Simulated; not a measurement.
Debugging a rigid torsion scan of C₂H₅BS, SMILES CBC=S (the DFT code, driven from Python).

The cells in order, each with its output:

**Cell 1**
```python
import dft as az
from ase import Atoms

atoms = Atoms(["C", "B", "C", "S", "H", "H", "H", "H", "H"], positions=[
    (-1.0505, 0.2694, -0.5017),
    (-0.077, -0.4868, 0.4071),
    (1.4323, -0.1626, 0.4267),
    (2.1098, 0.887, -0.3709),
    (-0.8099, 0.1919, -1.5968),
    (-1.088, 1.4056, -0.2417),
    (-2.0953, -0.0865, -0.3619),
    (-0.4456, -1.3352, 1.0891),
    (2.1127, -0.7291, 1.1331),
])
```

**Cell 2**
```python
first = (
    az.Crystal.molecule_from_ase(atoms).calculation()
    .basis(gaussian="cc-pVDZ")
    .functional("HF")
    .spin("collinear", total=3)
    .relax(force_tolerance=0.02, max_steps=30)
)
atoms.positions = first.run().report["positions_ang"]
```
Output:
```text
Traceback (most recent call last):
  File "<cell 2>", line 8, in <module>
    atoms.positions = first.run().report["positions_ang"]
                      ~~~~~~~~~^^
  ...
dft.GaussianBasisError: a molecule whose nuclei and cores have a total charge of 38 cannot have a net charge of 0 together with 3 unpaired electrons
```

What is wrong, and how is it mended?

The fault: the count of unpaired electrons doesn't fit the count of electrons. Mended:

```diff
--- before
+++ after
@@
     .functional("HF")
-    .spin("collinear", total=3)
-    .relax(force_tolerance=0.02, max_steps=30)
+    .relax(force_tolerance=0.02, max_steps=80)
 )
@@
         .functional("HF")
-        .spin("collinear", total=3)
     )
```

Run as a notebook:

(earlier cells as before)

**Cell 2**
```python
first = (
    az.Crystal.molecule_from_ase(atoms).calculation()
    .basis(gaussian="cc-pVDZ")
    .functional("HF")
    .relax(force_tolerance=0.02, max_steps=80)
)
atoms.positions = first.run().report["positions_ang"]
```

**Cell 3**
```python
start = atoms.get_dihedral(2, 1, 0, 4)
energies = {}
for turn in range(0, 121, 20):
    turned = atoms.copy()
    turned.set_dihedral(2, 1, 0, 4, start + turn, indices=[0, 4, 5, 6])
    base = (
        az.Crystal.molecule_from_ase(turned).calculation()
        .basis(gaussian="cc-pVDZ")
        .functional("HF")
    )
    energies[round((start + turn) % 360)] = base.run().report["free_energy_ev"]
floor = min(energies.values())
print("dihedral C2-B1-C0-H4 (deg)   E - E(min) (kJ/mol)")
for angle, e in sorted(energies.items()):
    print(f"{angle:8d} {96.485332 * (e - floor):14.3f}  " + "#" * int(30 * (e - floor) / max(max(energies.values()) - floor, 1e-9)))
```
Output:
```text
dihedral C2-B1-C0-H4 (deg)   E - E(min) (kJ/mol)
      20          0.000
      40          0.652  ##
      60          2.397  #########
      80          4.664  ##################
     100          6.664  ##########################
     120          7.505  ##############################
     140          6.714  ##########################
```

The scan is rigid and the energies are electronic, in a modest basis. With rigid groups the curve can differ much from the relaxed path, the start wasn't checked as a minimum of this torsion, and equivalent turns needn't return to the same energy. It ran for 35 s on 1 thread of Arm Neoverse V2 (shared host), peak memory 0.22 GiB.
